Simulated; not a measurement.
# Ge3PdO4: one candidate of a structure search, part 3 of 3

Aim: relax a trial structure of Ge3PdO4 and see where it ends.

DFT PBE, scalar-relativistic, plane waves, PAW. Earlier steps stand in the parts before.

**6. Final relaxation**

The end of the coarse run is made exact in the group found at a tolerance of 0.06 Å and reduced to its primitive cell.

input.yaml reads:

```yaml
crystal:
  lattice:
    - [4.9991246619, 0.0, 0.0]
    - [0.0, 4.9991246619, 0.0]
    - [0.0, 0.0, 4.9991246619]
  atoms:
    - { symbol: Ge, position: [0.5, 0.0, 0.0] }
    - { symbol: Ge, position: [0.0, 0.5, 0.0] }
    - { symbol: Ge, position: [0.0, 0.0, 0.5] }
    - { symbol: Pd, position: [0.0, 0.0, 0.0] }
    - { symbol: O, position: [0.2640280691, 0.2640280691, 0.2640280691] }
    - { symbol: O, position: [0.2640280691, 0.7359719309, 0.7359719309] }
    - { symbol: O, position: [0.7359719309, 0.7359719309, 0.2640280691] }
    - { symbol: O, position: [0.7359719309, 0.2640280691, 0.7359719309] }
basis:
  ecutwfc: 420
kpoints:
  mp_grid: { grid: [8, 8, 8] }
hamiltonian:
  xc: pbe
scf:
  occupations: { method: gaussian, width: 0.1 }
output:
  forces: true
  stress: true
  eigenvalues: true
relax:
  adjacent_minimum: "off"
  f_tol: 0.01
  max_steps: 80
  cell: { stress_tol: 0.05 }
```

Command:

```sh
$ dft run input.yaml --threads 1 --pin off --max-ram 2048MiB --backend cpu --events-out ev --progress --plain --runs-dir out
```

The log of the run:

```text
Warning: RAYON_NUM_THREADS=1 ignored (pool sized by the plan → 1); use --threads N
Engine: dft, aarch64-unknown-linux-gnu
Pseudopotentials: kind: paw
Pseudopotential: Ge, paw, valence charge 14, recommended cutoff 420 eV (normal), Ge.paw
Pseudopotential: Pd, paw, valence charge 18, recommended cutoff 420 eV (normal), Pd.paw
Pseudopotential: O, paw, valence charge 6, recommended cutoff 420 eV (normal), O.paw
Functional definition: PBE
  parameter kappa = 0.804
  parameter beta = 0.06672455060314922
  exchange = pbe_x(kappa = kappa, mu = beta*pi^2/3)
  correlation = pbe_c(beta = beta)
Crystal: 8 atoms, lattice volume = 124.934 Å³
Basis set: ecut = 420 eV, 2469 PW (Γ), exchange–correlation on 72×72×72 points (8 copies of the dense FFT grid, shifted against one another)
Bands: 51, of which v1, the nominal top of the filled ones, is band 42 counted from 1 (41 counted from 0)
Symmetry: 24 space group operations
Space group: P-43m (ITA 215), of the structure as read, at distance tolerance 5.0e-5 Å
k-points: 35 of 512 (time reversal used)
Non-local potential: Ge, projectors of the file, l = 0: 2, l = 1: 2, l = 2: 3, l = 3: 1
Non-local potential: Pd, projectors of the file, l = 0: 2, l = 1: 2, l = 2: 2, l = 3: 1
Non-local potential: O, projectors of the file, l = 0: 2, l = 1: 2, l = 2: 1
PAW form: soft (Blöchl's): semilocal exchange-correlation on the pseudo side does not see the compensation charge
PAW one-centre angular grid: Ge, 590 points (default); XC on 64 Gauss nodes
PAW one-centre angular grid: Pd, 590 points (default); XC on 64 Gauss nodes
PAW one-centre angular grid: O, 110 points (default); XC on 64 Gauss nodes
Initial density: superposition of atomic densities (neutral atoms: chi_scale 0, normalization atom), corrected by the library's trained network
Initial wavefunctions: pseudopotential atomic-orbital guess
Functional: x = pbe(κ = 0.804, μ = 0.2195149727645171), c = pbe(β = 0.06672455060314922)
SCF iter   1: F=—  HF=-22120.245922 eV  |F-HF|=—  |Δ(HF+E_count)|=         —  Δρ=7.81e-3  dr2=4.60e-2  ethr=1.77e-3  ⟨swp⟩=5.8  Hψ=6295  notcnv=0  defer=12
preconditioner: auto → LDOS  [metal: Δε(μ)=0.037 eV  Ē_g=17.338 eV  σ=0.100 eV  W_gap=0.20  n_scr=32 (ndim 8)  ℏωp=29.0 eV  f_vac=0.157  D(μ)=3.53/eV (n_scr^D=26)  β→1.0]
SCF iter   2: F=—  HF=-22120.238168 eV  |F-HF|=—  |Δ(HF+E_count)|=   7.75e-3  Δρ=2.89e-3  dr2=6.88e-3  ethr=5.47e-5  ⟨swp⟩=2.0  Hψ=2819  notcnv=0  defer=18
SCF iter   3: F=—  HF=-22120.237838 eV  |F-HF|=—  |Δ(HF+E_count)|=   3.30e-4  Δρ=1.67e-3  dr2=3.44e-3  ethr=8.19e-6  ⟨swp⟩=2.0  Hψ=3142  notcnv=0  defer=18
SCF iter   4: F=—  HF=-22120.237126 eV  |F-HF|=—  |Δ(HF+E_count)|=   7.13e-4  Δρ=4.42e-4  dr2=2.23e-4  ethr=4.10e-6  ⟨swp⟩=2.0  Hψ=3040  notcnv=0  defer=18
SCF iter   5: F=—  HF=-22120.237073 eV  |F-HF|=—  |Δ(HF+E_count)|=   5.26e-5  Δρ=1.46e-4  dr2=1.80e-5  ethr=2.65e-7  ⟨swp⟩=3.0  Hψ=3036  notcnv=0  defer=18
SCF iter   6: F=—  HF=-22120.237346 eV  |F-HF|=—  |Δ(HF+E_count)|=   2.73e-4  Δρ=2.52e-5  dr2=7.23e-7  ethr=2.15e-8  ⟨swp⟩=2.0  Hψ=2854  notcnv=0  defer=18
SCF iter   7: F=-22120.237346 eV  HF=-22120.237346 eV  |F-HF|=1.29e-8  |Δ(HF+E_count)|=   1.29e-7  Δρ=5.45e-6  dr2=2.11e-8  ethr=1.19e-10  ⟨swp⟩=9.7  Hψ=7906  notcnv=0
SCF 1 converged in 7 iterations: F = -22120.237346 eV  dr2 = 2.11e-8
relax step   1: F+E_penalty+E_count = -22120.23734629 eV  Δ(F+E_penalty+E_count) = +0.000e0 eV  max|allowed force component| = 1.273e-2 eV/Å  Δτ_max = 0.0000 Å  P = +0.094 GPa  Ω = 124.934 Å³  (7 SCF iters, dr2 threshold 1.00e-7 eV, accepted)
Crystal: 8 atoms, lattice volume = 124.906 Å³
Initial density: handed on by an earlier stage of this run
Initial wavefunctions: those handed on with the density
iter 1 solved again at ethr=5.46e-8 eV; its pass at ethr=3.10e-3 eV (dr2=4.58e-5 eV) is discarded
SCF iter   1: F=—  HF=-22120.237222 eV  |F-HF|=—  |Δ(HF+E_count)|=         —  Δρ=2.40e-4  dr2=4.57e-5  ethr=5.46e-8  ⟨swp⟩=2.0  Hψ=5906  notcnv=0
preconditioner: auto → LDOS  [metal: Δε(μ)=0.016 eV  Ē_g=17.363 eV  σ=0.100 eV  W_gap=0.09  n_scr=32 (ndim 8)  ℏωp=29.0 eV  f_vac=0.156  D(μ)=3.61/eV (n_scr^D=26)  β→1.0]
SCF iter   2: F=—  HF=-22120.237502 eV  |F-HF|=—  |Δ(HF+E_count)|=   2.79e-4  Δρ=1.39e-4  dr2=1.65e-5  ethr=5.45e-8  ⟨swp⟩=2.0  Hψ=2594  notcnv=0
SCF iter   3: F=—  HF=-22120.237498 eV  |F-HF|=—  |Δ(HF+E_count)|=   3.77e-6  Δρ=1.61e-5  dr2=1.78e-7  ethr=1.97e-8  ⟨swp⟩=2.0  Hψ=2553  notcnv=0
SCF iter   4: F=—  HF=-22120.237498 eV  |F-HF|=—  |Δ(HF+E_count)|=   3.61e-9  Δρ=7.21e-6  dr2=7.47e-8  ethr=2.64e-11  ⟨swp⟩=5.0  Hψ=6560  notcnv=0
SCF iter   5: F=-22120.237498 eV  HF=-22120.237498 eV  |F-HF|=2.35e-9  |Δ(HF+E_count)|=   2.96e-8  Δρ=1.74e-6  dr2=3.41e-9  ethr=2.64e-11  ⟨swp⟩=2.9  Hψ=6573  notcnv=0
SCF 2 converged in 5 iterations: F = -22120.237498 eV  dr2 = 3.41e-9
relax step   2: F+E_penalty+E_count = -22120.23749778 eV  Δ(F+E_penalty+E_count) = -1.515e-4 eV  max|allowed force component| = 1.999e-5 eV/Å  Δτ_max = 0.0021 Å  P = +0.021 GPa  Ω = 124.906 Å³  energy of the carried Pulay correction = +7.077e-5 eV  (5 SCF iters, dr2 threshold 2.21e-8 eV, accepted)
Initial wavefunctions: pseudopotential atomic-orbital guess (no wavefunctions were taken with the density)
iter 1 solved again at ethr=1.26e-7 eV; its pass at ethr=3.10e-3 eV (dr2=1.06e-4 eV) is discarded
SCF iter   1: F=—  HF=-22120.237030 eV  |F-HF|=—  |Δ(HF+E_count)|=         —  Δρ=4.18e-6  dr2=8.65e-9  ethr=1.26e-7  ⟨swp⟩=3.7  Hψ=10871  notcnv=0
eigensolver tolerance schedule: the retry pair's looser diagonalisation over-reported the residual by 12233.09 of it (diagonalisation noise at 0.99 of the residual, at the tolerance the schedule requests for it); recorded, not acted on — ethr = c·dr2/N_el stays at c = 1.0e-1
SCF iter   2: F=—  HF=-22120.237316 eV  |F-HF|=—  |Δ(HF+E_count)|=   2.86e-4  Δρ=2.59e-6  dr2=4.53e-9  ethr=1.03e-11  ⟨swp⟩=3.0  Hψ=4517  notcnv=0
SCF iter   3: F=—  HF=-22120.237316 eV  |F-HF|=—  |Δ(HF+E_count)|=   2.79e-9  Δρ=6.03e-7  dr2=3.06e-10  ethr=5.39e-12  ⟨swp⟩=2.0  Hψ=3118  notcnv=0
SCF iter   4: F=-22120.237316 eV  HF=-22120.237316 eV  |F-HF|=7.28e-12  |Δ(HF+E_count)|=  4.00e-11  Δρ=1.56e-7  dr2=1.44e-11  ethr=1.00e-12  ⟨swp⟩=6.4  Hψ=6490  notcnv=0
SCF 3 converged in 4 iterations: F = -22120.237316 eV  dr2 = 1.44e-11
relax step   3: F+E_penalty+E_count = -22120.23731621 eV  Δ(F+E_penalty+E_count) = +1.816e-4 eV  max|allowed force component| = 3.657e-5 eV/Å  Δτ_max = 0.0000 Å  P = +0.021 GPa  Ω = 124.906 Å³  stress off target by 2.06e-2 GPa  SCF on the basis re-selected at this cell (its energy is not comparable with the rows above)  (4 SCF iters)
basis re-selected at this cell: Δ(F+E_penalty+E_count) = +1.816e-4 eV, ΔP = -0.001 GPa vs the last step (what re-selecting the basis moved, of the pressure what is left beyond the Pulay correction that the steps carried, after the strain that the cell walked since its last selection, with what the two solves' SCF thresholds leave and, on support functions, any second-order correction that the steps lacked; it is no measure of the basis error at this ecutwfc). This SCF's stress stands 2.06e-2 GPa from its target on what of the cell is left free (relax.cell.stress_tol is 5.00e-2 GPa) and its largest allowed force component is 3.66e-5 eV/Å (relax.f_tol is 1.00e-2 eV/Å): within both
SCF converged after 4 iterations
Free energy (F): -22120.237316 eV
Harris-Foulkes:  -22120.237316 eV  (|F-HF|=7.28e-12)
Internal energy: -22120.219258 eV  (E = F + TS)
E sigma→0 (E₀):  -22120.228287 eV
Entropy (-TS):   -0.018058 eV (-2.257 meV/atom)
Fermi energy:    7.768969 eV
--- Per-component energies (eV) ---
  E_band       = -871.090191
  E_kinetic    = 1532.622453
  E_local      = -12659.645365  (includes V_loc(G=0)·N_el)
  E_nonlocal   = 1658.321698
  E_hartree    = 5382.153618
  E_xc         = -685.937802
  E_vxc        = -775.515424  (∫ρ·V_xc dr)
  E_paw        = -10430.544710  (= ΣΔE_a)
  E_vpaw       = -1391.191373  (= ΣTr[D̂ρ^β])
  E_aug_tail   = 0.010527  (compensation charges beyond the density's cutoff)
  E_ewald      = -6917.199676
  E_smearing   = -0.018058  (= −TS)
  E_closure    = -0.000000  (closes the sum)
  Σ components = -22120.237316   (vs F -22120.237316, Δ=0.00e0)
--- Forces (eV/Å), atoms counted from 1 ---
  atom   1  Ge     0.00000000    -0.00000000     0.00000000
  atom   2  Ge    -0.00000000    -0.00000000     0.00000000
  atom   3  Ge    -0.00000000    -0.00000000     0.00000000
  atom   4  Pd     0.00000000    -0.00000000     0.00000000
  atom   5  O     -0.00003657    -0.00003657    -0.00003657
  atom   6  O     -0.00003657     0.00003657     0.00003657
  atom   7  O      0.00003657     0.00003657    -0.00003657
  atom   8  O      0.00003657    -0.00003657     0.00003657
  max |Σ_I F_I| component: 3.12e-17 eV/Å
--- Stress (GPa, compression-positive) ---
        0.020602       0.000000      -0.000000
        0.000000       0.020602       0.000000
       -0.000000       0.000000       0.020602
  P = ⅓ Tr σ = 0.0206 GPa (0.206 kbar)
--- Band table (eV; the first three rows and the last of 35) ---
  k-point 0: bands = ["-77.0870", "-42.8861", "-42.8861", "-42.8861", "-17.2767", "-17.2767", "-17.2767", "-17.2580", "-17.2460", "-17.2460", "-17.2418", "-17.2418", "-17.2400", "-17.2400", "-17.2400", "-17.2267", "-17.2149", "-17.2149", "-17.2149", "-10.8626", "-9.9987", "-9.9987", "-9.9987", "-1.3859", "-1.3859", "0.0406", "3.3537", "3.3537", "3.3537", "3.3623", "3.3623", "3.3623", "3.8388", "3.8388", "3.8388", "5.1324", "5.1600", "5.1600", "5.8995", "5.8995", "5.8995", "8.5221", "8.5221", "9.4578", "9.4578", "9.4578", "12.1362", "12.1362", "12.1362", "13.4239", "14.0701"]
  k-point 1: bands = ["-77.0870", "-42.8862", "-42.8861", "-42.8861", "-17.2757", "-17.2752", "-17.2752", "-17.2571", "-17.2460", "-17.2452", "-17.2421", "-17.2413", "-17.2407", "-17.2398", "-17.2398", "-17.2272", "-17.2164", "-17.2164", "-17.2148", "-10.8336", "-10.0322", "-9.9981", "-9.9981", "-1.3705", "-1.3050", "0.0202", "3.1995", "3.1995", "3.2826", "3.2978", "3.4556", "3.4556", "3.5125", "3.8571", "3.8571", "5.1345", "5.1917", "5.4230", "5.9407", "5.9407", "5.9588", "8.3651", "8.5638", "9.5636", "9.5636", "9.6178", "11.9331", "12.1364", "12.1364", "13.7698", "13.9179"]
  k-point 2: bands = ["-77.0870", "-42.8866", "-42.8861", "-42.8861", "-17.2730", "-17.2714", "-17.2714", "-17.2554", "-17.2459", "-17.2445", "-17.2423", "-17.2411", "-17.2399", "-17.2390", "-17.2390", "-17.2286", "-17.2207", "-17.2207", "-17.2148", "-10.7512", "-10.1252", "-9.9966", "-9.9966", "-1.3323", "-1.0777", "-0.0444", "2.8951", "3.0364", "3.0364", "3.1030", "3.1880", "3.4642", "3.4642", "3.9165", "3.9165", "5.1048", "5.2563", "5.8903", "6.0274", "6.0274", "6.1426", "8.0597", "8.6622", "9.8558", "9.8628", "9.8628", "11.6191", "12.1315", "12.1315", "13.5169", "13.5169"]
  k-point 34: bands = ["-77.0869", "-42.8871", "-42.8871", "-42.8871", "-17.2733", "-17.2543", "-17.2543", "-17.2543", "-17.2442", "-17.2442", "-17.2442", "-17.2373", "-17.2373", "-17.2354", "-17.2354", "-17.2354", "-17.2208", "-17.2208", "-17.2208", "-10.2387", "-10.2387", "-10.2387", "-10.0951", "-0.7950", "-0.7950", "-0.7950", "1.5426", "2.3150", "2.3150", "3.1978", "3.1978", "3.1978", "4.2680", "4.2680", "4.2680", "5.6826", "5.6826", "6.0853", "6.0853", "6.0853", "6.8435", "6.8435", "6.8435", "8.8629", "11.5094", "11.5094", "11.5094", "13.0800", "13.0800", "13.0800", "14.7032"]
--- Relaxed structure (2 steps of the walk, 2 accepted, 1 SCFs on fresh bases) ---
  F+E_penalty+E_count = -22120.23731621 eV   max|allowed force component| = 3.657e-5 eV/Å   (the final SCF, on the basis selected at the relaxed cell)
  cell:  # Å, volume = 124.9056 Å³
    - [4.998741254851666, 0.0, 6.419766481290787e-35]
    - [0.0, 4.998741254851666, 1.925929944387236e-34]
    - [6.419766481290787e-35, 1.925929944387236e-34, 4.998741254851666]
  atoms:
    - { symbol: Ge, position: [0.5, -6.420890571321387e-36, -5.4219600720730686e-21] }
    - { symbol: Ge, position: [-1.6265880216219256e-20, 0.5, -5.4219600720730626e-21] }
    - { symbol: Ge, position: [-1.6265880216219292e-20, 6.420890571321391e-36, 0.5] }
    - { symbol: Pd, position: [-1.626588021621921e-20, 4.414362267783454e-36, -5.421960072073076e-21] }
    - { symbol: O, position: [0.26426693140647445, 0.26426693140647445, 0.26426693140647445] }
    - { symbol: O, position: [0.26426693140647445, 0.7357330685935254, 0.7357330685935254] }
    - { symbol: O, position: [0.7357330685935254, 0.7357330685935254, 0.26426693140647445] }
    - { symbol: O, position: [0.7357330685935254, 0.26426693140647445, 0.7357330685935254] }
```

It took 60 s on 1 thread of Arm Neoverse V2, shared host; peak memory 0.46 GiB.

Relaxation path:

```
step  energy from step 1 (eV/cell)  largest force component (eV/Å)  pressure (GPa)  volume (Å³)
   1                        0.0000                          0.0127            0.09       124.93
   2                       -0.0002                          0.0000            0.02       124.91
   3                        0.0000                          0.0000            0.02       124.91
```

Step 1 is the start. Step 3 repeats the geometry before it on a plane-wave basis chosen anew for that cell, so its energy need not be comparable with the rows above.

|  | before | after | change |
| --- | --- | --- | --- |
| a (Å) | 4.999 | 4.999 | 0.0 % |
| b (Å) | 4.999 | 4.999 | 0.0 % |
| c (Å) | 4.999 | 4.999 | 0.0 % |
| volume (Å³/atom) | 15.62 | 15.61 | 0.0 % |
| shortest distance (Å) | 2.208 | 2.209 | 0.0 % |
| space group (0.01 Å) | P-43m | P-43m | same |

The run keeps the 24 symmetry operations of the start, so it could not have lowered the symmetry.

**7. Changed: xc lda**

input.yaml reads:

```yaml
crystal:
  lattice:
    - [4.9987412549, 0.0, 0.0]
    - [0.0, 4.9987412549, 0.0]
    - [0.0, 0.0, 4.9987412549]
  atoms:
    - { symbol: Ge, position: [0.5, 0.0, 0.0] }
    - { symbol: Ge, position: [0.0, 0.5, 0.0] }
    - { symbol: Ge, position: [0.0, 0.0, 0.5] }
    - { symbol: Pd, position: [0.0, 0.0, 0.0] }
    - { symbol: O, position: [0.2642669314, 0.2642669314, 0.2642669314] }
    - { symbol: O, position: [0.2642669314, 0.7357330686, 0.7357330686] }
    - { symbol: O, position: [0.7357330686, 0.7357330686, 0.2642669314] }
    - { symbol: O, position: [0.7357330686, 0.2642669314, 0.7357330686] }
basis:
  ecutwfc: 420
kpoints:
  mp_grid: { grid: [8, 8, 8] }
hamiltonian:
  xc: lda
scf:
  occupations: { method: gaussian, width: 0.1 }
output:
  forces: true
  eigenvalues: true
  stress: true
```

Command:

```sh
$ dft run input.yaml --threads 1 --pin off --max-ram 2048MiB --backend cpu --events-out ev --progress --plain --runs-dir out
```

The log of the run, shortened:

```text
Warning: RAYON_NUM_THREADS=1 ignored (pool sized by the plan → 1); use --threads N
[...]
[... 4 set-up lines as earlier in the session ...]
Functional definition: SPW92
[...]
Crystal: 8 atoms, lattice volume = 124.906 Å³
[...]
  atom   5  O     -0.31595912    -0.31595912    -0.31595912
  atom   6  O     -0.31595912     0.31595912     0.31595912
  atom   7  O      0.31595912     0.31595912    -0.31595912
  atom   8  O      0.31595912    -0.31595912     0.31595912
[...]
--- Stress (GPa, compression-positive) ---
       -7.649203       0.000000       0.000000
       -0.000000      -7.649203      -0.000000
        0.000000      -0.000000      -7.649203
  P = ⅓ Tr σ = -7.6492 GPa (-76.492 kbar)
--- Band table (eV; the first three rows and the last of 35) ---
[...]
```

It took 18 s on 1 thread of Arm Neoverse V2, shared host; peak memory 0.42 GiB.

| run | ending | energy change | pressure (GPa) | gap (eV) | force (eV/Å) | cycles | time |
| --- | --- | --- | --- | --- | --- | --- | --- |
| step 6 | converged | - | 0.0 | 0.00 | 0.00 | - | 60 s |
| variant | converged | not comparable | -7.6 | 0.00 | 0.55 | 8 | 18 s |

After a change of functional the difference of the totals has no physical meaning; the pressure goes from 0.0 to -7.6 GPa and the largest force goes from 0.00 to 0.55 eV/Å. At this fixed cell a lower pressure means that this functional prefers a smaller volume than the reference.

**8. Outcome**

This closing draws on all 3 parts. Changes of volume or cell count from the first structure of part 1.

```
                                                              quantity                                                                      value
                                symmetry at the end (tolerance 0.05 Å)                                                space group P-43m (No. 215)
                                                     conventional cell  a = 4.999 Å, b = 4.999 Å, c = 4.999 Å, α = 90.00°, β = 90.00°, γ = 90.00°
                                                                volume                                                              15.61 Å³/atom
energy over the elements (uncorrected; H, N, O, F and Cl as molecules)                                                              -0.32 eV/atom
                                                       gap on the mesh                                                               none (metal)
```

**Reading.** The space group P-43m (No. 215) is kept, and the volume per atom grows by 2.6 % from the first guess. It lies below the elements, which doesn't yet make it stable: competing phases were not computed in this session. No finished test with a distortion of lower symmetry is shown, so the end may be a saddle point. Other magnetic orders were not searched.
